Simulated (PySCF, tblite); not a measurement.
**C₅H₁₁GeNSe: geometry, infrared bands and NMR shifts**

Aim: predict the infrared bands and NMR shifts of C₅H₁₁GeNSe (`C=C[C@@H]1C[NH][GeH2][Se]C1`).

The runs use tblite 0.8.0 and PySCF 2.14.0, with density-fitted response routines of our own; the level of theory stands in each step. All values are computed, except where a source is named. Atoms are numbered from 0 throughout.

## (1) The starting structure

19 atoms, charge 0, multiplicity 1; geometry from: force field or distance geometry start.

Bonds of the start (Å): C0–C1 1.31, C1–C2 1.53, C2–C3 1.40, C3–N4 1.41, N4–Ge5 1.87, Ge5–Se6 2.37, Se6–C7 1.94, C7–C2 1.48, C0–H8 1.06, C0–H9 1.10, C1–H10 1.09, C2–H11 1.13, C3–H12 1.14, C3–H13 1.15, N4–H14 1.05, Ge5–H15 1.56, Ge5–H16 1.55, C7–H17 1.12, C7–H18 1.09.

## (2) Optimising the geometry with GFN2-xTB

What the job is given:

```
{"job": {"kind": "relax", "xc": "GFN2-xTB", "basis": "xTB"}, "charge": 0, "multiplicity": 1}
C     -2.737300     0.287100    -0.568300
C     -1.691000    -0.481200    -0.776400
C     -0.276300    -0.015200    -0.414200
C      0.422700    -1.106800     0.123100
N      1.724600    -1.223100     0.654300
Ge     2.738900     0.221200     0.049200
Se     1.326000     2.057900     0.526600
C     -0.438400     1.352000     0.124000
H     -2.728800     1.267400    -0.164400
H     -3.717400    -0.136900    -0.844300
H     -1.832400    -1.481000    -1.190000
H      0.119100     0.161600    -1.463000
H      0.354600    -1.974000    -0.607500
H     -0.224200    -1.550300     0.961600
H      1.726300    -1.275800     1.700100
H      4.077100     0.351800     0.832000
H      3.050700     0.110300    -1.462400
H     -1.005800     1.381700     1.093900
H     -0.897900     2.062700    -0.566600
```

Started as:

```console
OMP_NUM_THREADS=1 python probes_run.py task.json out
```

One launch serves the whole session: the jobs run in the order shown.

**Question.** This job is followed by: GFN2-xTB harmonic vibrations, gas phase; GIAO PBE0/pcSseg-1 NMR shielding, non-relativistic, gas phase. What will the session give for the following? strongest single infrared mode (GFN2-xTB); zero-point energy (GFN2-xTB); 13C shifts against TMS (PBE0/pcSseg-1); 1H shifts against TMS (PBE0/pcSseg-1); 15N shifts against NH3 (PBE0/pcSseg-1); 73Ge shifts against GeMe4 (PBE0/pcSseg-1); 77Se shifts against Me2Se (PBE0/pcSseg-1).

As calculated:

| quantity | value |
| --- | --- |
| strongest single infrared mode (GFN2-xTB) | 1725 cm⁻¹, 430 km/mol |
| zero-point energy (GFN2-xTB) | 90.6 kcal/mol |
| 13C shifts against TMS (PBE0/pcSseg-1) | 153.3, 120.9, 56.9, 49.4, 30.6 ppm |
| 1H shifts against TMS (PBE0/pcSseg-1) | 6.61, 6.10, 5.40, 5.26, 5.14, 3.62, 3.05, 2.96, 2.71, 2.63, 0.16 ppm |
| 15N shifts against NH3 (PBE0/pcSseg-1) | 26.7 ppm |
| 73Ge shifts against GeMe4 (PBE0/pcSseg-1) | -58 ppm |
| 77Se shifts against Me2Se (PBE0/pcSseg-1) | -115 ppm |

In words: Over 122 steps the energy fell by 1.441 eV; of the close pairs, C2–C3 changed most, 1.403 to 1.534 Å. No mode is imaginary among the 51: a minimum at this level. The strongest single mode, at 1725 cm⁻¹, moves mainly H16. GFN2-xTB is a fitted tight-binding method: band positions and strengths are rough. Its intensities can rank the bands wrongly. C1 (alkene CH) lies farthest downfield among carbon, at 153.3 ppm; an sp2 carbon of a C=C bond. H10 (hydrogen on an alkene CH) lies farthest downfield among hydrogen, at 6.61 ppm; olefinic region. At PBE0/pcSseg-1: Shielding is most anisotropic at Se6 (span 1007 ppm, paramagnetic term -1126 ppm). Spin-orbit coupling is left out, which matters for shieldings and couplings at and beside the heavy atoms.

Wall-clock times with 19 atoms in the input: PBE0/pcSseg-1 NMR shielding in PySCF, 3.2 min, on one thread of AMD EPYC. The hosts were shared with other jobs.
